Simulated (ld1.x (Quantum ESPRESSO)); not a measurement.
# Protactinium: generating and testing an ultrasoft potential

Do these settings give a usable potential? It is generated, then checked for transferability, scattering, ghosts and hardness.

Method: ld1.x (Quantum ESPRESSO) 7.5, PBE, scalar-relativistic.

## Step 1: The atom and the settings

Typed settings, in words:

| Item | Value |
| --- | --- |
| element | protactinium (Pa, Z = 91) |
| type | ultrasoft |
| frozen core | [Xe] 4f14 5d10 |
| valence charge | 13 |
| reference configuration | 5f2 6s2 6p6 6d1 7s2 7p0 |
| partial waves | 6s (bound): rcut 2.20, rcutus 2.45 bohr; 7s (bound): rcut 2.20, rcutus 2.45 bohr; 6p (bound): rcut 2.40, rcutus 2.85 bohr; 7p (bound, empty): rcut 2.40, rcutus 2.85 bohr; 6d (bound): rcut 3.20, rcutus 3.75 bohr; 6d channel at 0.35 Ry: rcut 3.20, rcutus 3.75 bohr; 5f (bound): rcut 0.95, rcutus 1.10 bohr; 5f channel at 2.1 Ry: rcut 0.95, rcutus 1.10 bohr |
| local potential | all-electron potential smoothed inside 1.05 bohr (lloc = -2) |
| core correction | not asked for |
| augmentation charge | PSQ, radius 0.80 bohr |

The nodes and maxima of the atom's own shells, from an earlier all-electron run, set the scale for the radii.

All-electron outer shells of the reference configuration (PBE, scalar-relativistic, ld1.x):

```csv
shell,level (eV),outermost node (bohr),outermost maximum (bohr)
5p,-196.92,0.41,0.71
5d,-93.11,0.43,0.82
6s,-45.67,0.80,1.39
6p,-22.40,0.91,1.65
7s,-4.16,1.79,3.54
6d,-2.37,1.10,2.46
5f,-2.35,0.45,1.11
7p,-1.16,2.27,5.02
```

## Step 2: Generation

Pa.in

```
 &input
   title='Pa', zed=91., rel=1, dft='PBE', iswitch=3,
   config='[Rn] 5f2 6d1 7s2 7p0',
   nld=4, rlderiv=4.05, eminld=-5.0, emaxld=5.0, deld=0.02
 /
 &inputp
   pseudotype=3, tm=.true., lloc=-2, rcloc=1.05,
   nlcc=.false.,
   which_augfun='PSQ', rmatch_augfun=0.80,
   file_pseudopw='Pa.UPF', file_wfcaegen='ae.wfc', file_wfcncgen='nc.wfc', file_beta='beta', file_chi='chi', file_wfcusgen='us.wfc'
 /
8
6S  1  0   2.00   0.00  2.20  2.45  0.0
7S  2  0   2.00   0.00  2.20  2.45  0.0
6P  2  1   6.00   0.00  2.40  2.85  0.0
7P  3  1   0.00   0.00  2.40  2.85  0.0
6D  3  2   1.00   0.00  3.20  3.75  0.0
6D  3  2   0.00   0.35  3.20  3.75  0.0
5F  4  3   2.00   0.00  0.95  1.10  0.0
5F  4  3   0.00   2.10  0.95  1.10  0.0
 &test
   configts(1)='5f2 6s2 6p6 6d1 7s2 7p0'
 /
```

Run with:

```console
ld1.x < Pa.in > Pa.out
```

The output, Pa.out (without the banner and most projector matrices):

```text
     Program LD1 v.7.5
     --------------------------- All-electron run ----------------------------

     Pa
     scalar relativistic calculation

     atomic number is 91.00
     dft =PBE   lsd =0 sic =0 latt =0  beta=0.20 tr2=1.0E-14
     Exchange-correlation= PBE
                           (   1   4   3   4   0   0   0)
     mesh =1291 r(mesh) = 100.90107 a.u. xmin = -7.00 dx = 0.01250
     1 Ry =  13.60569312 eV, c = 137.03599908

     n l     nl                  e(Ry)          e(Ha)          e(eV)
     1 0     1S 1( 2.00)     -8309.3682     -4154.6841   -113054.7136
     2 0     2S 1( 2.00)     -1547.1086      -773.5543    -21049.4855
     2 1     2P 1( 6.00)     -1289.2158      -644.6079    -17540.6744
     3 0     3S 1( 2.00)      -389.0937      -194.5469     -5293.8897
     3 1     3P 1( 6.00)      -317.3391      -158.6695     -4317.6178
     4 0     4S 1( 2.00)       -98.3996       -49.1998     -1338.7954
     4 1     4P 1( 6.00)       -74.9632       -37.4816     -1019.9258
     3 2     3D 1(10.00)      -254.2546      -127.1273     -3459.3097
     5 0     5S 1( 2.00)       -21.6565       -10.8282      -294.6516
     5 1     5P 1( 6.00)       -14.4733        -7.2367      -196.9195
     4 2     4D 1(10.00)       -51.0837       -25.5419      -695.0297
     6 0     6S 1( 2.00)        -3.3570        -1.6785       -45.6739
     5 2     5D 1(10.00)        -6.8434        -3.4217       -93.1086
     4 3     4F 1(14.00)       -25.6422       -12.8211      -348.8803
     6 1     6P 1( 6.00)        -1.6463        -0.8231       -22.3986
     5 3     5F 1( 2.00)        -0.1726        -0.0863        -2.3489
     6 2     6D 1( 1.00)        -0.1739        -0.0869        -2.3655
     7 0     7S 1( 2.00)        -0.3059        -0.1529        -4.1615
     7 1     7P 1( 0.00)        -0.0856        -0.0428        -1.1643

     final scf error:  9.7E-15 reached in  32 iterations

     Etot =  -54411.832581 Ry,  -27205.916291 Ha, -740310.696359 eV

     Ekin =   63787.026326 Ry,   31893.513163 Ha,  867866.705417 eV
     Encl = -137565.747270 Ry,  -68782.873635 Ha,-1871677.341586 eV
     Eh   =   20292.241777 Ry,   10146.120889 Ha,  276090.014398 eV
     Exc  =    -925.353414 Ry,    -462.676707 Ha,  -12590.074588 eV

     normalization and overlap integrals

     s(1S/1S) =  1.000000  <r> =   0.0139  <r2> =    0.0003  r(max) =   0.0082
     s(2S/2S) =  1.000000  <r> =   0.0582  <r2> =    0.0040  r(max) =   0.0492
     s(2P/2P) =  1.000000  <r> =   0.0541  <r2> =    0.0036  r(max) =   0.0419
     s(3S/3S) =  1.000000  <r> =   0.1502  <r2> =    0.0258  r(max) =   0.1390
     s(3P/3P) =  1.000000  <r> =   0.1543  <r2> =    0.0276  r(max) =   0.1407
     s(4S/4S) =  1.000000  <r> =   0.3258  <r2> =    0.1197  r(max) =   0.3093
     s(4P/4P) =  1.000000  <r> =   0.3506  <r2> =    0.1395  r(max) =   0.3293
     s(3D/3D) =  1.000000  <r> =   0.1403  <r2> =    0.0230  r(max) =   0.1152
     s(5S/5S) =  1.000000  <r> =   0.6818  <r2> =    0.5194  r(max) =   0.6467
     s(5P/5P) =  1.000000  <r> =   0.7680  <r2> =    0.6617  r(max) =   0.7147
     s(4D/4D) =  1.000000  <r> =   0.3642  <r2> =    0.1526  r(max) =   0.3334
     s(6S/6S) =  1.000000  <r> =   1.5090  <r2> =    2.5431  r(max) =   1.3863
     s(5D/5D) =  1.000000  <r> =   0.9066  <r2> =    0.9337  r(max) =   0.8201
     s(4F/4F) =  1.000000  <r> =   0.3622  <r2> =    0.1539  r(max) =   0.2906
     s(6P/6P) =  1.000000  <r> =   1.8638  <r2> =    3.9117  r(max) =   1.6514
     s(5F/5F) =  1.000000  <r> =   1.6147  <r2> =    3.3747  r(max) =   1.1070
     s(6D/6D) =  1.000000  <r> =   3.3389  <r2> =   13.3847  r(max) =   2.4636
     s(7S/7S) =  1.000000  <r> =   4.1363  <r2> =   19.3408  r(max) =   3.5400
     s(7P/7P) =  1.000000  <r> =   6.1627  <r2> =   43.6164  r(max) =   5.0236

     ------------------------ End of All-electron run ------------------------

     --------------------- Generating US pseudopotential ---------------------

      Generating local potential from pseudized AE potential:
      Matching radius rcloc =   1.0500
      Enforcing V''(0)=0 (lloc=-2)

      Local pseudo, rcloc= 1.040 Estimated cut-off energy=    29.08 Ry
      Wfc-us  6S rcutus= 2.433  Estimated cut-off energy=     9.47 Ry
      Wfc-us  7S rcutus= 2.433  Estimated cut-off energy=    18.98 Ry
      Wfc-us  6P rcutus= 2.827  Estimated cut-off energy=    10.70 Ry
      Wfc-us  7P rcutus= 2.827  Estimated cut-off energy=    19.52 Ry
      Wfc-us  6D rcutus= 3.722  Estimated cut-off energy=     8.33 Ry
      Wfc-us  6D rcutus= 3.722  Estimated cut-off energy=    12.78 Ry
      Wfc-us  5F rcutus= 1.093  Estimated cut-off energy=   127.11 Ry
      Wfc-us  5F rcutus= 1.093  Estimated cut-off energy=   131.83 Ry

     Q pseudized with Bessel functions
     Expected ecutrho=     808.8945 due to l1=  3   l2=  3

     ------------------- End of pseudopotential generation -------------------

     [... the all-electron block is printed once more ...]


     Computing logarithmic derivative in   4.03663
     Computing logarithmic derivative in   4.03663
     Computing the partial wave expansion
     R is outside the sphere for l=    0 j= 0.00
     R is outside the sphere for l=    0 j= 0.00
     R is outside the sphere for l=    1 j= 0.00
     R is outside the sphere for l=    1 j= 0.00
     R is outside the sphere for l=    2 j= 0.00
     R is outside the sphere for l=    2 j= 0.00
     R is outside the sphere for l=    3 j= 0.00
     R is outside the sphere for l=    3 j= 0.00

     ---------------------- Testing the pseudopotential ----------------------

     Pa
     scalar relativistic calculation

     atomic number is 91.00   valence charge is 13.00
     dft =PBE   lsd =0 sic =0 latt =0  beta=0.20 tr2=1.0E-14
     mesh =1291 r(mesh) = 100.90107 xmin = -7.00 dx = 0.01250

     n l     nl             e AE (Ry)        e PS (Ry)    De AE-PS (Ry)
     4 3     5F   1( 2.00)       -0.17264       -0.17243       -0.00021
     1 0     6S   1( 2.00)       -3.35697       -3.35690       -0.00008
     2 1     6P   1( 6.00)       -1.64627       -1.64623       -0.00003
     3 2     6D   1( 1.00)       -0.17386       -0.17385       -0.00001
     2 0     7S   1( 2.00)       -0.30586       -0.30585       -0.00001
     3 1     7P   1( 0.00)       -0.08557       -0.08557       -0.00000

     eps = 6.3E-15  iter = 27

     Etot =  -54411.832581 Ry,  -27205.916291 Ha, -740310.696359 eV
     Etotps =   -86.051673 Ry,     -43.025836 Ha,   -1170.792654 eV

     Ekin =      38.307829 Ry,      19.153914 Ha,     521.204560 eV
     Encl =    -207.002649 Ry,    -103.501324 Ha,   -2816.414515 eV
     Ehrt =      71.420835 Ry,      35.710417 Ha,     971.729960 eV
     Ecxc =     -10.474108 Ry,      -5.237054 Ha,    -142.507500 eV
     Epseu=      21.696421 Ry,      10.848210 Ha,     295.194841 eV

     ---------------------- End of pseudopotential test ----------------------
```

Run time: 1.4 s. Hardware: 1 thread of Neoverse-V2, shared host. (Generation and the later configuration tests together.)

All-electron and pseudo partial waves u(r) = r·R(r), from the program's wave files:

| r (bohr) | 5f AE | 5f PS |
| --- | --- | --- |
| 0.188 | -0.3594 | 0.0105 |
| 0.375 | -0.1957 | 0.1260 |
| 0.562 | 0.2924 | 0.4005 |
| 0.750 | 0.6393 | 0.6772 |
| 0.938 | 0.7981 | 0.8063 |
| 1.125 | 0.8334 | 0.8334 |
| 1.312 | 0.8044 | 0.8044 |
| 1.500 | 0.7452 | 0.7452 |
| 1.688 | 0.6746 | 0.6746 |
| 1.875 | 0.6028 | 0.6028 |
| 2.062 | 0.5345 | 0.5345 |
| 2.250 | 0.4717 | 0.4717 |
| 2.438 | 0.4156 | 0.4156 |
| 2.625 | 0.3665 | 0.3665 |
| 2.812 | 0.3237 | 0.3237 |
| 3.000 | 0.2863 | 0.2863 |
| 3.188 | 0.2539 | 0.2539 |
| 3.375 | 0.2259 | 0.2259 |
| 3.562 | 0.2015 | 0.2015 |
| 3.750 | 0.1800 | 0.1800 |
| 3.938 | 0.1611 | 0.1611 |
| 4.125 | 0.1446 | 0.1446 |
| 4.312 | 0.1299 | 0.1299 |
| 4.500 | 0.1168 | 0.1168 |
| 4.688 | 0.1052 | 0.1052 |
| 4.875 | 0.0948 | 0.0948 |

## Step 3: Configuration tests

Pa.test.in

```
 &input
   title='Pa', zed=91., rel=1, dft='PBE', iswitch=2,
   config='[Rn] 5f2 6d1 7s2 7p0'
 /
 &test
   file_pseudo='Pa.UPF', nconf=8,
   configts(1)='5f2 6s2 6p6 6d1 7s2 7p0',
   configts(2)='5f2 6s2 6p6 6d1 7s1 7p0',
   configts(3)='5f2 6s2 6p6 6d1 7s0 7p0',
   configts(4)='5f2 6s2 6p6 6d0 7s0 7p0',
   configts(5)='5f2 6s2 6p6 6d1.5 7s1.5 7p0',
   configts(6)='5f2 6s2 6p6 6d2 7s0 7p0',
   configts(7)='5f2 6s2 6p6 6d2 7s1 7p0',
   configts(8)='5f2 6s2 6p6 6d1 7s0 7p1'
 /
```

Run with:

```console
ld1.x < Pa.test.in > Pa.test.out
```

Pa.test.out, the pseudopotential blocks:

```text
     ---------------------- Testing the pseudopotential ----------------------

     Pa
     scalar relativistic calculation

     atomic number is 91.00   valence charge is 13.00
     dft =PBE   lsd =0 sic =0 latt =0  beta=0.20 tr2=1.0E-14
     mesh =1291 r(mesh) = 100.90107 xmin = -7.00 dx = 0.01250

     n l     nl             e AE (Ry)        e PS (Ry)    De AE-PS (Ry)
     4 3     5F   1( 2.00)       -0.17264       -0.17243       -0.00021
     1 0     6S   1( 2.00)       -3.35697       -3.35690       -0.00008
     2 1     6P   1( 6.00)       -1.64627       -1.64623       -0.00003
     3 2     6D   1( 1.00)       -0.17386       -0.17385       -0.00001
     2 0     7S   1( 2.00)       -0.30586       -0.30585       -0.00001
     3 1     7P   1( 0.00)       -0.08557       -0.08557       -0.00000

     eps = 8.7E-15  iter = 27

     Etot =  -54411.832581 Ry,  -27205.916291 Ha, -740310.696359 eV
     Etotps =   -86.051673 Ry,     -43.025836 Ha,   -1170.792654 eV

     Ekin =      38.307829 Ry,      19.153914 Ha,     521.204560 eV
     Encl =    -207.002649 Ry,    -103.501324 Ha,   -2816.414515 eV
     Ehrt =      71.420835 Ry,      35.710417 Ha,     971.729960 eV
     Ecxc =     -10.474108 Ry,      -5.237054 Ha,    -142.507500 eV
     Epseu=      21.696421 Ry,      10.848210 Ha,     295.194841 eV

     ---------------------- End of pseudopotential test ----------------------
```

7 tests gave no usable energy difference (5f2 6s2 6p6 6d1 7s1 7p0; 5f2 6s2 6p6 6d1 7s0 7p0; 5f2 6s2 6p6 6d0 7s0 7p0; 5f2 6s2 6p6 6d1.5 7s1.5 7p0; others); the test run stopped with "negative rho".

## Step 4: Does it scatter like the atom?

Taken from the files of the generation run. The phase is arctan(r·u′/u) with u = r·R, unwrapped, with energies in Ry. A pole is an energy at which the radial function vanishes at the test radius. The pseudo phase is shifted by a multiple of π to meet the all-electron one at the reference energy. Levels narrower than the energy grid can be missing from the poles. Left out: s, p, where the overlap operator is not positive , so their phases aren't trusted. The last column is the largest difference on the grid between −1 and +1 Ry.

| channel | radius (bohr) | reference (Ry) | poles AE | poles PS | window around the reference with phases within 0.05 rad (Ry) | largest difference near zero (rad) |
| --- | --- | --- | --- | --- | --- | --- |
| d | 4.04 | -0.17 | 0.15, 3.12 | -0.31, 0.15, 3.81 | -0.3 to 1.1 | 3.138 |
| f | 4.04 | -0.17 | -0.14, 2.06 | -0.14, 2.06 | the whole range | 0.001 |

Phases (rad) along the scan:

| E (Ry) | d AE | d PS | f AE | f PS |
| --- | --- | --- | --- | --- |
| -5.00 | 1.458 | 4.600 | 1.463 | 1.463 |
| -4.48 | 1.452 | 4.593 | 1.457 | 1.457 |
| -3.96 | 1.444 | 4.585 | 1.450 | 1.450 |
| -3.44 | 1.434 | 4.575 | 1.442 | 1.442 |
| -2.92 | 1.421 | 4.563 | 1.432 | 1.432 |
| -2.40 | 1.405 | 4.545 | 1.419 | 1.419 |
| -1.88 | 1.380 | 4.521 | 1.402 | 1.402 |
| -1.36 | 1.339 | 4.479 | 1.377 | 1.377 |
| -0.84 | 1.245 | 4.383 | 1.335 | 1.335 |
| -0.32 | 0.427 | 3.253 | 1.181 | 1.181 |
| 0.20 | -1.603 | -1.603 | -1.920 | -1.920 |
| 0.72 | -1.831 | -1.829 | -2.538 | -2.538 |
| 1.24 | -2.439 | -2.338 | -4.326 | -4.326 |
| 1.76 | -4.274 | -4.121 | -4.638 | -4.638 |
| 2.28 | -4.575 | -4.511 | -4.756 | -4.756 |
| 2.80 | -4.674 | -4.621 | -4.870 | -4.870 |
| 3.32 | -4.734 | -4.677 | -5.191 | -5.191 |
| 3.84 | -4.789 | -4.715 | -7.292 | -7.293 |
| 4.36 | -4.869 | -4.745 | -7.693 | -7.693 |
| 4.88 | -5.087 | -4.775 | -7.789 | -7.789 |

## Step 5: Cutoff and ghost test in a Bessel basis

This step uses the generator's waves and projectors in a separate script. Basis: spherical Bessel functions vanishing at 20 bohr, q² up to the cutoff; potential fixed at the reference.

No cutoffs are read. The overlap operator is not positive in s, p (lowest eigenvalue -0.247), so the test is not defined there. Ghost test: ghost state, bound below the all-electron valence or empty levels of the same l: d at -4.3 eV (s, p not tested).

## Step 6: Outcome

| quantity | value |
| --- | --- |
| cutoffs | not determined |
| bound ghosts | d at -4.29 eV |
| configuration tests | no usable energy difference |
| largest phase difference near zero energy, channels read | 3.138 rad |
| lowest eigenvalue of the overlap (Bessel basis) | -0.247 (p) |
| density cutoff estimated by the generator | 809 Ry |

In words: A bound ghost (d) makes it unfit for use: electrons can fall into a state that the atom doesn't have. The overlap operator is not positive definite in s, p, so a plane-wave run would break down once the basis is large enough. The test run broke off, so later configurations gave nothing; no test gave an energy difference. No cutoffs are read. Near zero energy the largest phase difference among the channels read is 3.14 rad, in the d channel. A step near π is an extra or missing state, not a misfit of shape. The pseudo curves have a pole with no partner nearby in the atom's: d at -0.31 Ry.
